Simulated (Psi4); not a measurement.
# CH2InN (SMILES N#[C][InH2]): SCAN0/def2-SVPD (density fitting, core potential)

What is the vertical singlet–triplet gap of CH2InN at SCAN0/def2-SVPD (density fitting, core potential)? 

The results are computed with Psi4 1.11.

6 further runs of the same task are left out: 3 that didn't finish, 3 set aside as unsound or not needed.

## Step 1: The molecule

CH2InN: 5 atoms, total charge 0, spin state singlet. As SMILES, `N#[C][InH2]`. Geometry: relaxed at PBE0-D4/def2-TZVP.

Bond lengths: N1–C2 1.154 Å, C2–In3 2.136 Å, In3–H4 1.704 Å, In3–H5 1.704 Å. Angles: N1–C2–In3 180.0°, C2–In3–H4 114.3°, C2–In3–H5 114.4°, H4–In3–H5 131.3°.

## Step 2: Energy and forces at SCAN0/def2-SVPD (density fitting, core potential)

The input, calc.dat:

```
memory 1600 MB

molecule {
  0 1
  N      0.144900    -1.912500     1.592000
  C      0.082200    -1.031400     0.848900
  In    -0.033600     0.599300    -0.526000
  H     -1.022800     0.306000    -1.881900
  H      0.879300     1.965100    -0.074400
  units angstrom
  no_reorient
  no_com
}

set basis def2-SVPD
set reference rks
set scf_type df

gradient("scan0")
```

Started as:

```sh
$ psi4 calc.dat calc.out -n 1
```

calc.out:

```text
Psi4 1.11 release

gradient() will perform analytic gradient computation.

   => Loading Basis Set <=

    Name: DEF2-SVPD
    Role: ORBITAL
    Keyword: BASIS

    !!!  WARNING: ECP capability is in beta. Please check occupations closely.  !!!

         ---------------------------------------------------------
                                   SCF
                              RKS Reference
                        1 Threads,   1525 MiB Core
         ---------------------------------------------------------

  ==> Geometry <==

    Molecular point group: c1
    Full point group: C1

    Geometry (in Angstrom), charge = 0, multiplicity = 1:

       Center              X                  Y                   Z               Mass
    ------------   -----------------  -----------------  -----------------  -----------------
         N            0.144900000000    -1.912500000000     1.592000000000    14.003074004430
         C            0.082200000000    -1.031400000000     0.848900000000    12.000000000000
         IN          -0.033600000000     0.599300000000    -0.526000000000   114.903878776000
         H           -1.022800000000     0.306000000000    -1.881900000000     1.007825032230
         H            0.879300000000     1.965100000000    -0.074400000000     1.007825032230

  Running in c1 symmetry.

  Rotational constants: A =      3.43885  B =      0.09053  C =      0.08824 [cm^-1]
  Rotational constants: A = 103094.21932  B =   2713.89680  C =   2645.39125 [MHz]
  Nuclear repulsion =   91.016401269210178

  Charge       = 0
  Multiplicity = 1
  Electrons    = 36
  Nalpha       = 18
  Nbeta        = 18

  ==> Algorithm <==

  SCF Algorithm Type is DF.
  DIIS enabled.
  MOM disabled.
  Fractional occupation disabled.
  Guess Type is SAD.
  Energy threshold   = 1.00e-08
  Density threshold  = 1.00e-08
  Integral threshold = 1.00e-12

  ==> Primary Basis <==

  Basis Set: DEF2-SVPD
    Blend: DEF2-SVPD
    Number of shells: 36
    Number of basis functions: 88
    Number of Cartesian functions: 95
    Spherical Harmonics?: true
    Max angular momentum: 2

  Core potential: DEF2-SVPD
    Number of shells: 4
    Number of ECP primitives: 18
    Number of ECP core electrons: 28
    Max angular momentum: 3

  ==> DFT Potential <==

   => LibXC <=

    Version 7.1.2

   => Composite Functional: SCAN0 <=

    Deriv               =              1
    GGA                 =           TRUE
    Meta                =           TRUE

    Exchange Hybrid     =           TRUE
    MP2 Hybrid          =          FALSE

   => Exchange Functionals <=

    1.0000   XC_HYB_MGGA_X_SCAN0

   => Exact (HF) Exchange <=

    0.2500               HF

   => Correlation Functionals <=

    1.0000   XC_MGGA_C_SCAN

   => LibXC Density Thresholds  <==

    XC_MGGA_C_SCAN:  1.00E-15
    XC_HYB_MGGA_X_SCAN0:  1.00E-15

   => Molecular Quadrature <=

    Radial Scheme          =       TREUTLER
    Pruning Scheme         =           NONE
    Nuclear Scheme         =       TREUTLER

    Blocking Scheme        =         OCTREE
    BS radius alpha        =              1
    Pruning alpha          =              1
    Radial Points          =             75
    Spherical Points       =            302
    Total Points           =         109886
    Total Blocks           =            890
    Max Points             =            256
    Max Functions          =             88
    Weights Tolerance      =       1.00E-15

   => Loading Basis Set <=

    Name: (DEF2-SVPD AUX)
    Role: JKFIT
    Keyword: DF_BASIS_SCF

  ==> Integral Setup <==

  DFHelper Memory: AOs need 0.027 GiB; user supplied 0.513 GiB.
  SCF_SUBTYPE=INCORE selected. In-core MEM_DF algorithm will be used.
  Using in-core AOs.

  ==> MemDFJK: Density-Fitted J/K Matrices <==

    J tasked:                   Yes
    K tasked:                   Yes
    wK tasked:                   No
    Memory [MiB]:               525
    Algorithm:                 Core
    Schwarz Cutoff:           1E-12
    Mask sparsity (%):       0.2583
    Fitting Condition:        1E-10

   => Auxiliary Basis Set <=

  Basis Set: (DEF2-SVPD AUX)
    Blend: DEF2-UNIVERSAL-JKFIT
    Number of shells: 108
    Number of basis functions: 406
    Number of Cartesian functions: 531
    Spherical Harmonics?: true
    Max angular momentum: 5

  Cached 100.0% of DFT collocation blocks in 0.605 [GiB].

  Minimum eigenvalue in the overlap matrix is 2.6573801776E-04.
  Reciprocal condition number of the overlap matrix is 4.3761384567E-05.
    Using symmetric orthogonalization.

  ==> Pre-Iterations <==

  SCF Guess: Superposition of Atomic Densities via on-the-fly atomic UHF (no occupation information).

   -------------------------
    Irrep   Nso     Nmo
   -------------------------
     A         88      88
   -------------------------
    Total      88      88
   -------------------------

  ==> Iterations <==

                           Total Energy        Delta E     RMS |[F,P]|

   @DF-RKS iter SAD:  -282.68063733568090   -2.82681e+02   0.00000e+00
   @DF-RKS iter   1:  -283.89109558037700   -1.21046e+00   5.59057e-03 ADIIS/DIIS
   @DF-RKS iter   2:  -283.94667845940648   -5.55829e-02   4.58922e-03 ADIIS/DIIS
   @DF-RKS iter   3:  -284.02322014703896   -7.65417e-02   1.63219e-03 ADIIS/DIIS
   @DF-RKS iter   4:  -284.03186968783086   -8.64954e-03   4.36950e-04 ADIIS/DIIS
   @DF-RKS iter   5:  -284.03257454323824   -7.04855e-04   7.27508e-05 DIIS
   @DF-RKS iter   6:  -284.03259565448150   -2.11112e-05   1.26149e-05 DIIS
   @DF-RKS iter   7:  -284.03259628267836   -6.28197e-07   2.74567e-06 DIIS
   @DF-RKS iter   8:  -284.03259631681141   -3.41331e-08   2.45295e-07 DIIS
   @DF-RKS iter   9:  -284.03259631739303   -5.81622e-10   5.72318e-08 DIIS
   @DF-RKS iter  10:  -284.03259631744532   -5.22959e-11   1.28149e-08 DIIS
   @DF-RKS iter  11:  -284.03259631744635   -1.02318e-12   4.02761e-09 DIIS
  Energy and wave function converged.

  ==> Post-Iterations <==

   Electrons on quadrature grid:
      Ntotal   =   36.0000127939 ; deviation = 1.279e-05

    Orbital Energies [Eh]
    ---------------------

    Doubly Occupied:

       1A    -14.511775     2A    -10.355032     3A     -4.862249
       4A     -3.232848     5A     -3.221396     6A     -3.218685
       7A     -0.941027     8A     -0.847154     9A     -0.840689
      10A     -0.839447    11A     -0.838175    12A     -0.835543
      13A     -0.528608    14A     -0.419475    15A     -0.370596
      16A     -0.362524    17A     -0.358141    18A     -0.339549

    Virtual:

      19A     -0.092593    20A     -0.010445    21A      0.017956
      22A      0.026639    23A      0.029987    24A      0.049556
      25A      0.079482    26A      0.115016    27A      0.115205
      28A      0.115939    29A      0.117863    30A      0.138936
      31A      0.161328    32A      0.171186    33A      0.206453
      34A      0.220908    35A      0.251359    36A      0.258166
      37A      0.263549    38A      0.279281    39A      0.295986
      40A      0.300241    41A      0.311439    42A      0.372019
      43A      0.379879    44A      0.406832    45A      0.451459
      46A      0.459629    47A      0.475551    48A      0.505565
      49A      0.517087    50A      0.565638    51A      0.566026
      52A      0.601252    53A      0.627503    54A      0.653021
      55A      0.692068    56A      0.704502    57A      0.714712
      58A      0.720760    59A      0.741826    60A      0.816315
      61A      0.886660    62A      0.959093    63A      1.014213
      64A      1.193258    65A      1.239971    66A      1.309663
      67A      1.348394    68A      1.627185    69A      1.693068
      70A      1.721445    71A      1.736425    72A      1.774181
      73A      1.858691    74A      1.862651    75A      1.869979
      76A      1.876967    77A      1.950144    78A      2.018965
      79A      2.530729    80A      2.535830    81A      2.685426
      82A      2.989691    83A      2.998129    84A      3.607290
      85A     16.223040    86A     17.567564    87A     18.090986
      88A     61.256420

    Final Occupation by Irrep:
              A
    DOCC [    18 ]
    NA   [    18 ]
    NB   [    18 ]

  @DF-RKS Final Energy:  -284.03259631744635

   => Energetics <=

    Nuclear Repulsion Energy =             91.0164012692101778
    One-Electron Energy =                -641.7307695165796986
    Two-Electron Energy =                 289.2811281807130399
    DFT Exchange-Correlation Energy =     -22.5993562507898673
    Empirical Dispersion Energy =           0.0000000000000000
    VV10 Nonlocal Energy =                  0.0000000000000000
    Total Energy =                       -284.0325963174463482

Computation Completed

Properties will be evaluated at   0.000000,   0.000000,   0.000000 [a0]

Properties computed using the SCF density matrix

 Multipole Moments:

 ------------------------------------------------------------------------------------
     Multipole            Electronic (a.u.)      Nuclear  (a.u.)        Total (a.u.)
 ------------------------------------------------------------------------------------

 L = 1.  Multiply by 2.5417464519 to convert [e a0] to [Debye]
 Dipole X            :         -1.3400056            1.2441957           -0.0958100
 Dipole Y            :         10.2679272           -8.9185624            1.3493648
 Dipole Z            :         -7.2512178            6.1134530           -1.1377648
 Magnitude           :                                                    1.7676181

 ------------------------------------------------------------------------------------

	total time  =          6 seconds =       0.10 minutes

         ------------------------------------------------------------
                                   SCF GRAD
         ------------------------------------------------------------

  ==> Geometry <==

    Molecular point group: c1
    Full point group: C1

    Geometry (in Angstrom), charge = 0, multiplicity = 1:

       Center              X                  Y                   Z               Mass
    ------------   -----------------  -----------------  -----------------  -----------------
         N            0.144900000000    -1.912500000000     1.592000000000    14.003074004430
         C            0.082200000000    -1.031400000000     0.848900000000    12.000000000000
         IN          -0.033600000000     0.599300000000    -0.526000000000   114.903878776000
         H           -1.022800000000     0.306000000000    -1.881900000000     1.007825032230
         H            0.879300000000     1.965100000000    -0.074400000000     1.007825032230

  Nuclear repulsion =   91.016401269210178

  ==> Basis Set <==

  Basis Set: DEF2-SVPD
    Blend: DEF2-SVPD
    Number of shells: 36
    Number of basis functions: 88
    Number of Cartesian functions: 95
    Spherical Harmonics?: true
    Max angular momentum: 2

  Core potential: DEF2-SVPD
    Number of shells: 4
    Number of ECP primitives: 18
    Number of ECP core electrons: 28
    Max angular momentum: 3

  ==> DFJKGrad: Density-Fitted SCF Gradients <==

    Gradient:                    1
    J tasked:                  Yes
    K tasked:                  Yes
    wK tasked:                  No
    Integrals threads:           1
    Memory [MiB]:             1144
    Schwarz Cutoff:          1E-12
    Fitting Condition:       1E-10

   => Auxiliary Basis Set <=

  Basis Set: (DEF2-SVPD AUX)
    Blend: DEF2-UNIVERSAL-JKFIT
    Number of shells: 108
    Number of basis functions: 406
    Number of Cartesian functions: 531
    Spherical Harmonics?: true
    Max angular momentum: 5

  ==> DFT Potential <==

   => LibXC <=

    Version 7.1.2

   => Composite Functional: SCAN0 <=

    Deriv               =              1
    GGA                 =           TRUE
    Meta                =           TRUE

    Exchange Hybrid     =           TRUE
    MP2 Hybrid          =          FALSE

   => Exchange Functionals <=

    1.0000   XC_HYB_MGGA_X_SCAN0

   => Exact (HF) Exchange <=

    0.2500               HF

   => Correlation Functionals <=

    1.0000   XC_MGGA_C_SCAN

   => LibXC Density Thresholds  <==

    XC_MGGA_C_SCAN:  1.00E-15
    XC_HYB_MGGA_X_SCAN0:  1.00E-15

   => Molecular Quadrature <=

    Radial Scheme          =       TREUTLER
    Pruning Scheme         =           NONE
    Nuclear Scheme         =       TREUTLER

    Blocking Scheme        =         OCTREE
    BS radius alpha        =              1
    Pruning alpha          =              1
    Radial Points          =             75
    Spherical Points       =            302
    Total Points           =         109886
    Total Blocks           =            890
    Max Points             =            256
    Max Functions          =             88
    Weights Tolerance      =       1.00E-15

  -Total Gradient:
     Atom            X                  Y                   Z
    ------   -----------------  -----------------  -----------------
       1       -0.000155131857     0.002211233227    -0.001861547122
       2       -0.000144727323     0.001986195872    -0.001678911824
       3        0.000237976924    -0.003141411831     0.002666137385
       4       -0.001092178647    -0.000145275290    -0.001625585677
       5        0.000972184976     0.001650231924     0.000339852387

	total time  =          1 seconds =       0.02 minutes

    Psi4 run time: 0:00:06.70
```

It took 7.5 s on 1 thread of AMD EPYC 9R45 (Zen 5), shared host; peak memory 0.85 GiB.

(Continued in part 2 of 2.)
